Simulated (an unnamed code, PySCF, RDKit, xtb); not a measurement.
**Solving C2H3AlBNa, step by step**

Only the formula C2H3AlBNa is given. Aim: find the structure of lowest free energy at 1000 K, then its properties.

Plan: many cheap relaxations first (GFN2-xTB), then density-functional screening, relaxation at PBE0-D3(BJ)/def2-SVP, vibrations and a final energy. The numbers are computed, not measured.

7 further runs of the same task are left out: 7 set aside as unsound or not needed.

## 1. Drawing up candidates

All bonding patterns within simple valence rules are listed by program: one Lewis structure each, at most two rings and one unusual centre or charged pair. O–O, O–halogen and N–halogen bonds and N–N–N chains are not drawn. That gives 69 candidates, of which 2 could not be built in three dimensions.

c002 [Na][CH2][C]1=[B][AlH]1; c008 B#C[C@H]([Na])[AlH2]; c024 [Na][BH][C]1=[CH][AlH]1; c036 [CH3][Al]1[B]=[C]1[Na]; c041 [Na][BH][Al]1[CH]=[CH]1; c043 C#C[B]([Na])[AlH2]; c048 B=C=[C]([Na])[AlH2]; c049 [Na][C@@H]1[B]2[CH2][Al]21; c076 [Na][CH2][Al]1[B]=[CH]1; c088 BC#[C][AlH][Na]; c109 C=C=[B][AlH][Na]; c132 [BH2][AlH][C]#[C][Na]; c148 [Na][Al]1[C@@H]2B[C@@H]21; c161 [Na][Al]1[B]=C[CH2]1; c172 [Na][C@]12[BH][Al]1[CH2]2; c203 [Na][CH]=C=[B][AlH2]; c210 [Na]/[CH]=[C]1/[BH][AlH]1; c222 [Na]/[B]=[C]1\[CH2][AlH]1; c255 [Na]/[CH]=[C]1\[BH][AlH]1; c275 [Na][B]1[C@H]2[AlH][C@@H]12; c281 [Na][C]1=[C]([AlH2])B1; c286 [Na][AlH][C]1=CB1; c299 [Na][C@@H]1[C@@H]2[BH][Al]12; c301 [Na]/[B]=[C]1/[CH2][AlH]1; c304 [Na][C@]1([AlH2])B=C1; c310 [Na][B]=C=[CH][AlH2]; c319 [Na][AlH][C@@H]1B=C1; c321 B#C[CH2][AlH][Na]; c322 B#[C][AlH][CH2][Na]; c325 C#C[BH][AlH][Na]; c340 [Na][C]1=[CH][AlH][BH]1; c348 [Na][AlH][B]1C=C1; c368 [Na][C@@H]1B=[CH][AlH]1; c374 [Na][C]1=[B][AlH][CH2]1; c414 C[C]1=[B][Al]1[Na]; c415 B#[C][Al]([CH3])[Na]; c428 [BH2][Al]1[CH]=[C]1[Na]; c439 [Na][Al]1[CH]=B[CH2]1; c444 B[C]1=[CH][Al]1[Na]; c468 [Na][C]1=C[B]1[AlH2]; and 27 more.

Candidates are built by distance geometry, with a force field where one applies, in up to four conformers (letters a to d). 16 starts with atoms placed at random are added, to find patterns that the rules miss.

## 2. Search with GFN2-xTB

All 88 starts are relaxed the same way. One of them, c299a (enumerated, embedded by distance geometry and UFF), in full:

File start.xyz:

```xyz
8
c299a
C     -0.102318     1.705888    -0.677055
C     -1.399483     1.396720     0.022472
Al    -0.453722    -0.233434    -0.350003
B     -0.885260     0.997136     1.456715
Na     1.492661     2.622954     0.595094
H     -0.304268     2.032178    -1.742039
H     -2.387909     1.212215    -0.462676
H     -0.997354     1.057014     2.628874
```

On the command line:

```console
$ xtb start.xyz --gfn 2 --opt
```

Output, shortened:

```text
* xtb version 6.7.1
[...]
          :  # basis functions                  29          :
[...]
          :  # electrons                        18          :
[...]
          :  Hamiltonian                  GFN2-xTB          :
[...]
          :  net charge                          0          :
          :  unpaired electrons                  0          :
[...]
   *** convergence criteria satisfied after 24 iterations ***
[...]
   *** GEOMETRY OPTIMIZATION CONVERGED AFTER 55 ITERATIONS ***
[...]
   *** convergence criteria satisfied after 3 iterations ***
[...]
         ::                     SUMMARY                     ::
         :::::::::::::::::::::::::::::::::::::::::::::::::::::
         :: total energy              -8.179322730393 Eh    ::
         :: gradient norm              0.000708328244 Eh/a0 ::
         :: HOMO-LUMO gap              1.108006693099 eV    ::
         ::.................................................::
         :: SCC energy                -8.292975871778 Eh    ::
         :: -> isotropic ES            0.045150916854 Eh    ::
         :: -> anisotropic ES          0.004784917665 Eh    ::
         :: -> anisotropic XC         -0.002584605865 Eh    ::
         :: -> dispersion             -0.003987643634 Eh    ::
         :: repulsion energy           0.113653141385 Eh    ::
         :: add. restraining           0.000000000000 Eh    ::
         :: total charge              -0.000000000000 e     ::
         :::::::::::::::::::::::::::::::::::::::::::::::::::::
[...]
         9        2.0000           -0.2611705              -7.1068 (HOMO)
        10                         -0.2204520              -5.9988 (LUMO)
[...]
          | TOTAL ENERGY               -8.179322730393 Eh   |
          | GRADIENT NORM               0.000708328244 Eh/α |
          | HOMO-LUMO GAP               1.108006693099 eV   |
           -------------------------------------------------
[...]
```

## 3. Distinct minima at GFN2-xTB

86 of the 88 relaxations converged; 14 ended on a minimum already found. 72 distinct structures remain, the lowest 22 here:

```
label             start                    SMILES after     spin  energy (kcal/mol)           note
c088a             drawn                 BC#[C][AlH][Na]  singlet                0.0               
c856a             drawn        [BH2][C][C]1[Na][AlH]1 ‡  singlet                3.1  bonds changed
 c855            random        [BH2][C]1[C][Al][NaH]1 ‡  singlet               11.0               
c286a             drawn               [Na][AlH][C]1=CB1  singlet               12.9               
c639a             drawn               [Na][AlH][C]1=CB1  singlet               14.1  bonds changed
c774a             drawn             [Na][BH]C#[C][AlH2]  singlet               15.4               
c281a             drawn      [BH]1[C]2[Na][AlH2][C]12 ‡  singlet               16.2  bonds changed
c553a             drawn      [H]1[Na][C][C][BH][AlH]1 ‡  singlet               17.6  bonds changed
c439a             drawn      [Na][Al]12[CH][B]1[CH2]2 ‡  singlet               19.3  bonds changed
 c769  random and drawn  [CH2]1[B]23[CH]4[Na]2[Al]143 ‡  singlet               20.4               
c444a             drawn             B[C]1=[CH][Al]1[Na]  singlet               21.2               
 c977            random      [CH]1[Al][BH2]2[Na][C]12 ‡  singlet               22.7               
 c169            random    [CH]1[C]2[AlH2]3[Na][B]123 ‡  singlet               23.2               
c304a             drawn            [Na][B]1C=[C]1[AlH2]  singlet               23.7  bonds changed
c793a             drawn            [Na][B]1C=[C]1[AlH2]  singlet               23.7               
 c293  random and drawn        [BH][C][C]1[Na][AlH2]1 ‡  singlet               24.6               
c648a             drawn      [Na][Al]12[BH][C]1[CH2]2 ‡  singlet               25.7  bonds changed
c319a  drawn and random               B=C=[CH][AlH][Na]  singlet               26.0  bonds changed
c148a             drawn       [Na][Al]1[C@@H]2B[C@@H]21  singlet               28.1               
c172a             drawn      [BH][C]12[CH2][Al]1[Na]2 ‡  singlet               28.9  bonds changed
c203a             drawn    [CH]1[BH2]2[Al]3[Na][C]123 ‡  singlet               29.0  bonds changed
 c609            random           [CH3][B][C][Al][Na] ‡  singlet               30.0
```

‡ marks the bonded skeleton alone, with all bonds drawn single: no Lewis structure was assigned that passes a check against the bond lengths.

## 4. Second filter: single points

A choice of the minima (the low ones first, few conformers of a pattern, up to a cap) and the lowest that fell apart get a single point at r2SCAN-D4/def2-SVP on the tight-binding geometry, and one at HF/STO-3G for comparison. The lowest singlets are also tried as triplets at the same geometry (label ending in t). Within 40 kcal/mol but not screened, among others: c648a, c319a, c148a, c172a, c203a, c609, c299a, c997a, c919a, c468a and 15 more. The first, c088a:

File input.yaml:

```yaml
crystal:
  periodic: [false, false, false]
  atoms:
    - symbol: C
      position_ang: [-0.889930, 0.881538, -0.555183]
    - symbol: C
      position_ang: [-0.683708, 1.560158, 0.451106]
    - symbol: Al
      position_ang: [-0.218650, 2.629845, 2.048951]
    - symbol: B
      position_ang: [-1.146792, 0.060015, -1.775417]
    - symbol: Na
      position_ang: [1.975874, 2.460546, 3.673933]
    - symbol: H
      position_ang: [-0.466833, -0.869773, -2.006010]
    - symbol: H
      position_ang: [-2.021941, 0.340856, -2.504438]
    - symbol: H
      position_ang: [-1.463875, 3.637178, 2.166558]
basis:
  gaussian:
    orbitals: def2-SVP
hamiltonian:
  xc: {name: r2SCAN}
  dispersion: d4
scf:
  lower_state_search: "off"
magnetization:
  spin_polarized: false
  initial_magnetization: 0
```

On the command line:

```console
$ dft run input.yaml --threads 1 --pin off --max-ram 2610MiB --events-out events.jsonl --progress --plain --runs-dir runs
```

Output, shortened:

```text
Warning: RAYON_NUM_THREADS=1 ignored (pool sized by the plan → 1); use --threads N
Functional definition: r2SCAN
  name "r2SCAN"
[...]
1012 factors; their error is unknown
[...]
mean field -13800.45298513 eV, -507.1572929207 hartree, gradient 4.8e-6 eV, S^2 0.000000; 0 other end points of the search recorded, 0 dependent functions left out
reference -13800.45300166 eV, -507.1572935279 hartree; 22, 22 occupied and 68, 68 virtual orbitals, 1012 factors
Total energy: -13800.48904134 eV, -507.1586179618 hartree
Checks for a lower state left out: stability, starts, cluster_reference, orbital_swaps, neighbouring_geometries, increment
```

It took 3.9 s on 1 thread of Arm Neoverse V1, shared host.

Relative energies in kcal/mol, each column from its lowest structure that stays in one piece:

| label | SMILES | spin | GFN2-xTB | HF/STO-3G | r2SCAN-D4/def2-SVP |
| --- | --- | --- | --- | --- | --- |
| c769 | [CH2]1[B]23[CH]4[Na]2[Al]143 ‡ | singlet | 20.4 | 17.6 | 0.0 |
| c439a | [Na][Al]12[CH][B]1[CH2]2 ‡ | singlet | 19.3 | 22.1 | 0.1 |
| c977 | [CH]1[Al][BH2]2[Na][C]12 ‡ | singlet | 22.7 | 0.0 | 1.9 |
| c444a | B[C]1=[CH][Al]1[Na] | singlet | 21.2 | 32.4 | 18.8 |
| c639a | [Na][AlH][C]1=CB1 | singlet | 14.1 | 26.8 | 31.0 |
| c286a | [Na][AlH][C]1=CB1 | singlet | 12.9 | 30.0 | 32.9 |
| c169 | [CH]1[C]2[AlH2]3[Na][B]123 ‡ | singlet | 23.2 | 33.5 | 33.1 |
| c769t | [CH2]1[B]23[CH]4[Na]2[Al]143 ‡ | triplet | – | – | 34.9 |
| c088a | BC#[C][AlH][Na] | singlet | 0.0 | 25.2 | 34.9 |
| c281a | [BH]1[C]2[Na][AlH2][C]12 ‡ | singlet | 16.2 | 3.5 | 35.6 |
| c304a | [Na][B]1C=[C]1[AlH2] | singlet | 23.7 | 24.5 | 47.2 |
| c793a | [Na][B]1C=[C]1[AlH2] | singlet | 23.7 | 24.8 | 47.2 |
| c553a | [H]1[Na][C][C][BH][AlH]1 ‡ | singlet | 17.6 | 22.4 | 50.6 |
| c856a | [BH2][C][C]1[Na][AlH]1 ‡ | singlet | 3.1 | 74.5 | 51.2 |
| c439at | [Na][Al]12[CH][B]1[CH2]2 ‡ | triplet | – | – | 53.2 |
| c774a | [Na][BH]C#[C][AlH2] | singlet | 15.4 | 34.2 | 53.3 |
| c977t | [CH]1[Al][BH2]2[Na][C]12 ‡ | triplet | – | – | 57.5 |
| c293 | [BH][C][C]1[Na][AlH2]1 ‡ | singlet | 24.6 | 75.1 | 65.9 |
| c855 | [BH2][C]1[C][Al][NaH]1 ‡ | singlet | 11.0 | 61.7 | 78.3 |

‡ marks the bonded skeleton alone, with all bonds drawn single: no Lewis structure was assigned that passes a check against the bond lengths.

Measured from c769, GFN2-xTB misplaces c855 by 88 kcal/mol against r2SCAN-D4/def2-SVP, so minima dropped on its energies alone could hide the lowest isomer.

## 5. Third filter: density-functional geometries

4 candidates are relaxed at PBE0-D3(BJ)/def2-SVP (chosen among the lowest in one piece). The first, c769:

File input.yaml:

```yaml
crystal:
  periodic: [false, false, false]
  atoms:
    - symbol: C
      position_ang: [1.077075, 1.130195, 0.549169]
    - symbol: C
      position_ang: [-0.617724, -0.819394, 0.085510]
    - symbol: Al
      position_ang: [-0.283273, 0.170105, 1.799794]
    - symbol: B
      position_ang: [0.349832, 0.118192, -0.329941]
    - symbol: Na
      position_ang: [1.546443, -1.622091, 0.800964]
    - symbol: H
      position_ang: [-1.330543, -1.505148, -0.367070]
    - symbol: H
      position_ang: [2.161036, 1.000855, 0.729087]
    - symbol: H
      position_ang: [0.912064, 2.192207, 0.329757]
basis:
  gaussian:
    orbitals: def2-SVP
hamiltonian:
  xc: {name: PBE0}
  dispersion: d3bj
scf:
  lower_state_search: "off"
relax:
  f_tol: 0.003
```

On the command line:

```console
$ dft run input.yaml --threads 1 --pin off --max-ram 2610MiB --events-out events.jsonl --progress --plain --runs-dir runs
```

Output, shortened:

```text
Warning: RAYON_NUM_THREADS=1 ignored (pool sized by the plan → 1); use --threads N
[...]
Functional definition: PBE0
  name "PBE0"
[...]
971 factors; integrals over basis functions are off by at most 3.7e-4 eV
[...]
mean field -13795.78707153 eV, -506.9858237583 hartree, gradient 3.3e-6 eV, S^2 0.000000; 0 other end points of the search recorded, 0 dependent functions left out
[...]
Atom 4 at     0.905686    -2.591654     1.073212 Å, force     0.000221    -0.000575     0.000157 eV/Å
Atom 5 at    -1.061809    -1.516322    -0.457233 Å, force    -0.001036    -0.001079     0.000364 eV/Å
Atom 6 at     2.180259     1.460015     0.499651 Å, force    -0.000132    -0.000661    -0.000185 eV/Å
Atom 7 at     0.615078     2.381687     0.494223 Å, force     0.000992    -0.000741     0.000312 eV/Å
Dipole moment:     0.467821    -1.422367    -0.044649 e Å
Checks for a lower state left out: stability, starts, cluster_reference, orbital_swaps, neighbouring_geometries, increment
```

Run time: 57 s. Hardware: 1 thread of Arm Neoverse V1, shared host.

Energy change by step (eV): 0.0000, -0.1388, -0.1873, -0.2121, -0.2340, -0.2439, -0.2485, -0.2628, -0.2656, -0.2708, -0.2729, -0.2742, -0.2747, -0.2747, -0.2747, -0.2747.

After the run. Bond lengths: C2–Al3 2.046 Å, C1–B4 1.482 Å, C2–B4 1.412 Å, Al3–B4 2.172 Å, C2–Na5 2.416 Å, Al3–Na5 2.885 Å, C2–H6 1.092 Å, C1–H7 1.097 Å, C1–H8 1.099 Å. Some angles: C2–Al3–B4 39.0°, C2–Al3–Na5 55.6°, B4–Al3–Na5 78.5°, Al3–C2–B4 75.3°, Al3–C2–Na5 80.1°, B4–C2–Na5 113.5°, C1–B4–C2 136.0°, C1–B4–Al3 70.3°, C2–B4–Al3 65.7°, C2–Na5–Al3 44.3°.

## 6. Ranking at PBE0-D3(BJ)/def2-SVP

```
label     spin  r2SCAN-D4/def2-SVP (kcal/mol)  PBE0-D3(BJ)/def2-SVP, relaxed (kcal/mol)  time                                        note
 c769  singlet                            0.0                                       0.0  57 s  rearranged to [CH2]1[B]2[CH]3[Na][Al]123 ‡
c439a  singlet                            0.1                                       1.0  38 s                                            
c444a  singlet                           18.8                                       1.2  87 s    rearranged to [BH2]1[Na][Al]2[CH][C]12 ‡
 c977  singlet                            1.9                                       4.5  35 s  rearranged to [CH]1[Al]2[BH2]3[Na][C]132 ‡
```

‡ marks the bonded skeleton alone, with all bonds drawn single: no Lewis structure was assigned that passes a check against the bond lengths.

c769: Bond lengths: C2–Al3 2.046 Å, C1–B4 1.482 Å, C2–B4 1.412 Å, Al3–B4 2.172 Å, C2–Na5 2.416 Å, Al3–Na5 2.885 Å, C2–H6 1.092 Å, C1–H7 1.097 Å, C1–H8 1.099 Å. Some angles: C2–Al3–B4 39.0°, C2–Al3–Na5 55.6°, B4–Al3–Na5 78.5°, Al3–C2–B4 75.3°, Al3–C2–Na5 80.1°, B4–C2–Na5 113.5°, C1–B4–C2 136.0°, C1–B4–Al3 70.3°, C2–B4–Al3 65.7°, C2–Na5–Al3 44.3°.

c439a: Bond lengths: C1–Al3 1.951 Å, C1–B4 1.402 Å, C2–B4 1.494 Å, Al3–B4 2.082 Å, Al3–Na5 2.854 Å, C1–H6 1.085 Å, C2–H7 1.098 Å, C2–H8 1.098 Å. Some angles: C1–Al3–B4 40.5°, C1–Al3–Na5 145.0°, B4–Al3–Na5 174.5°, Al3–C1–B4 74.8°, C1–B4–C2 136.8°, C1–B4–Al3 64.7°, C2–B4–Al3 72.1°, Al3–C1–H6 140.4°, B4–C1–H6 144.8°, B4–C2–H7 120.2°.

c444a: Bond lengths: C1–C2 1.304 Å, C2–Al3 1.968 Å, C1–B4 1.466 Å, Al3–Na5 2.934 Å, B4–Na5 2.493 Å, B4–H6 1.227 Å, B4–H7 1.227 Å, C2–H8 1.090 Å. Some angles: C1–C2–Al3 77.5°, C2–C1–B4 152.9°, C2–Al3–Na5 126.4°, C1–B4–Na5 128.6°, Al3–Na5–B4 54.6°, C1–C2–H8 134.9°, Al3–C2–H8 147.6°, C1–B4–H6 120.8°, C1–B4–H7 120.8°, Na5–B4–H6 76.3°.

c977: Bond lengths: C1–C2 1.307 Å, C2–Al3 2.017 Å, C1–B4 1.515 Å, C1–Na5 2.453 Å, B4–Na5 2.438 Å, B4–H6 1.227 Å, C2–H7 1.091 Å, B4–H8 1.226 Å. Some angles: C1–C2–Al3 76.8°, C2–C1–B4 143.0°, C2–C1–Na5 145.5°, B4–C1–Na5 71.4°, C1–B4–Na5 72.5°, C1–Na5–B4 36.1°, C1–C2–H7 134.9°, Al3–C2–H7 148.4°, C1–B4–H6 118.1°, C1–B4–H8 118.1°.

## 7. Harmonic analysis of the finalists

The lowest few in one piece go on as finalists. Harmonic vibrations at PBE0-D3(BJ)/def2-SVP test each finalist and give the zero-point energy and the thermal terms. The first, c769:

File input.yaml:

```yaml
crystal:
  periodic: [false, false, false]
  atoms:
    - {symbol: C, position_ang: [1.086436, 1.390285, 0.445283]}
    - {symbol: C, position_ang: [-0.367298, -0.825911, 0.025465]}
    - {symbol: Al, position_ang: [0.048388, 0.059564, 1.822113]}
    - {symbol: B, position_ang: [0.408170, 0.307257, -0.305443]}
    - {symbol: Na, position_ang: [0.905686, -2.591654, 1.073212]}
    - {symbol: H, position_ang: [-1.061809, -1.516322, -0.457233]}
    - {symbol: H, position_ang: [2.180259, 1.460015, 0.499651]}
    - {symbol: H, position_ang: [0.615078, 2.381687, 0.494223]}
basis:
  gaussian:
    orbitals: def2-SVP
hamiltonian:
  xc: {name: PBE0}
  dispersion: d3bj
scf:
  lower_state_search: off
phonons: {}
```

On the command line:

```console
$ dft run input.yaml --threads 1 --pin off --max-ram 2610MiB --events-out events.jsonl --progress --plain --runs-dir runs
```

Output, shortened:

```text
Warning: RAYON_NUM_THREADS=1 ignored (pool sized by the plan → 1); use --threads N
Functional definition: PBE0
  name "PBE0"
[...]
972 factors; integrals over basis functions are off by at most 3.5e-4 eV
[...]
mean field -13796.06897860 eV, -506.9961836520 hartree, gradient 2.5e-6 eV, S^2 0.000000; 0 other end points of the search recorded, 0 dependent functions left out
[...]
Atom 6 at     2.180259     1.460015     0.499651 Å, force    -0.000141    -0.000595    -0.000193 eV/Å
Atom 7 at     0.615078     2.381687     0.494223 Å, force     0.000993    -0.000769     0.000306 eV/Å
Dipole moment:     0.467825    -1.422369    -0.044649 e Å
Vibrations: 34.79 153.99 260.60 336.53 364.75 475.93 541.33 648.44 725.43 796.18 821.42 855.64 1021.62 1378.70 1560.86 3127.32 3200.61 3246.63 cm⁻¹, zero-point energy 1.211994 eV
Checks for a lower state left out: stability, starts, cluster_reference, orbital_swaps, neighbouring_geometries, increment
```

Run time: 2.3 min. Hardware: 1 thread of Arm Neoverse V1, shared host.

## 8. Zero-point energy and free-energy terms

At 1000 K and 1 atm, ideal gas, rigid rotor and harmonic oscillator:

```
label                        SMILES     spin  point group  lowest mode (cm⁻¹)  zero-point (kcal/mol)  G − E (kcal/mol)
 c769  [CH2]1[B]2[CH]3[Na][Al]123 ‡  singlet           C1                  35                   27.9             -64.0
c439a    [Na][Al]12[CH][B]1[CH2]2 ‡  singlet           Cs                  56                   28.4             -62.6
c444a    [BH2]1[Na][Al]2[CH][C]12 ‡  singlet           Cs                  94                   26.3             -63.0
 c977  [CH]1[Al]2[BH2]3[Na][C]132 ‡  singlet           Cs                  51                   25.9             -64.8
```

Chiral structures get −RT ln 2 for their mirror image.

‡ marks the bonded skeleton alone, with all bonds drawn single: no Lewis structure was assigned that passes a check against the bond lengths.

## 9. Energies at the top level

Each finalist gets a single point at CCSD(T)/def2-SVP + MP2/def2-TZVPP - MP2/def2-SVP.

c769, CCSD(T)/def2-SVP:

File input.yaml:

```yaml
crystal:
  periodic: [false, false, false]
  atoms:
    - symbol: C
      position_ang: [1.086436, 1.390285, 0.445283]
    - symbol: C
      position_ang: [-0.367298, -0.825911, 0.025465]
    - symbol: Al
      position_ang: [0.048388, 0.059564, 1.822113]
    - symbol: B
      position_ang: [0.408170, 0.307257, -0.305443]
    - symbol: Na
      position_ang: [0.905686, -2.591654, 1.073212]
    - symbol: H
      position_ang: [-1.061809, -1.516322, -0.457233]
    - symbol: H
      position_ang: [2.180259, 1.460015, 0.499651]
    - symbol: H
      position_ang: [0.615078, 2.381687, 0.494223]
basis:
  gaussian:
    orbitals: def2-SVP
correlation:
  method: ccsd_t
  frozen_orbitals: {H: 0, Na: 1, C: 1, Al: 5, B: 1}
```

On the command line:

```console
$ dft run input.yaml --threads 1 --pin off --max-ram 2610MiB --events-out events.jsonl --progress --plain --runs-dir runs
```

Output, shortened:

```text
Warning: RAYON_NUM_THREADS=1 ignored (pool sized by the plan → 1); use --threads N
Functional definition: HF
  name "HF"
[...]
887 factors; integrals over basis functions are off by at most 1.2e-3 eV
[...]
mean field -13760.03441153 eV, -505.6719377374 hartree, gradient 5.1e-6 eV, S^2 0.000000; 1 other end points of the search recorded, 0 dependent functions left out; unrestricted orbitals would lower it
9 core orbitals not correlated: weight in the atoms' cores, before any rotation towards them, 1.000 or more for the frozen orbitals, at most 0.000 for the correlated occupied ones
reference -13760.03441153 eV, -505.6719377374 hartree; 13, 13 occupied and 68, 68 virtual orbitals, 887 factors
second order -11.58193222 eV of doubles, -0.00000000 eV of singles
cycle   1  -11.92472724 eV  change   -3.4e-1 eV  update   1.1e-1
[...]
cycle  10  -12.41869877 eV  change    2.2e-5 eV  update   2.9e-5
perturbative correction -0.62004069 eV, -0.0227860750 hartree
Total energy: -13773.07315099 eV, -506.1511025747 hartree
```

Run time: 9.3 s. Hardware: 1 thread of Arm Neoverse V1, shared host.

## 10. c769 at MP2/def2-TZVPP

File input.yaml:

```yaml
crystal:
  periodic: [false, false, false]
  atoms:
    - {symbol: C, position_ang: [1.086436, 1.390285, 0.445283]}
    - {symbol: C, position_ang: [-0.367298, -0.825911, 0.025465]}
    - {symbol: Al, position_ang: [0.048388, 0.059564, 1.822113]}
    - {symbol: B, position_ang: [0.408170, 0.307257, -0.305443]}
    - {symbol: Na, position_ang: [0.905686, -2.591654, 1.073212]}
    - {symbol: H, position_ang: [-1.061809, -1.516322, -0.457233]}
    - {symbol: H, position_ang: [2.180259, 1.460015, 0.499651]}
    - {symbol: H, position_ang: [0.615078, 2.381687, 0.494223]}
basis:
  gaussian:
    orbitals: def2-TZVPP
correlation:
  method: mp2
  frozen_orbitals: {H: 0, Na: 1, C: 1, Al: 5, B: 1}
```

On the command line:

```console
$ dft run input.yaml --threads 1 --pin off --max-ram 2610MiB --events-out events.jsonl --progress --plain --runs-dir runs
```

Output, shortened:

```text
Warning: RAYON_NUM_THREADS=1 ignored (pool sized by the plan → 1); use --threads N
Functional definition: HF
  name "HF"
[...]
1343 factors; integrals over basis functions are off by at most 1.2e-3 eV
[...]
mean field -13766.96886592 eV, -505.9267742358 hartree, gradient 1.4e-6 eV, S^2 0.000000; 1 other end points of the search recorded, 0 dependent functions left out; unrestricted orbitals would lower it
9 core orbitals not correlated: weight in the atoms' cores, before any rotation towards them, 1.000 or more for the frozen orbitals, at most 0.000 for the correlated occupied ones
reference -13766.96886592 eV, -505.9267742358 hartree; 13, 13 occupied and 187, 187 virtual orbitals, 1343 factors
second order -18.46562604 eV of doubles, -0.00000000 eV of singles
Total energy: -13785.43449196 eV, -506.6053734763 hartree
```

Wall time 9.9 s (1 thread of Arm Neoverse V1, shared host).

[end of part 1 of 2]
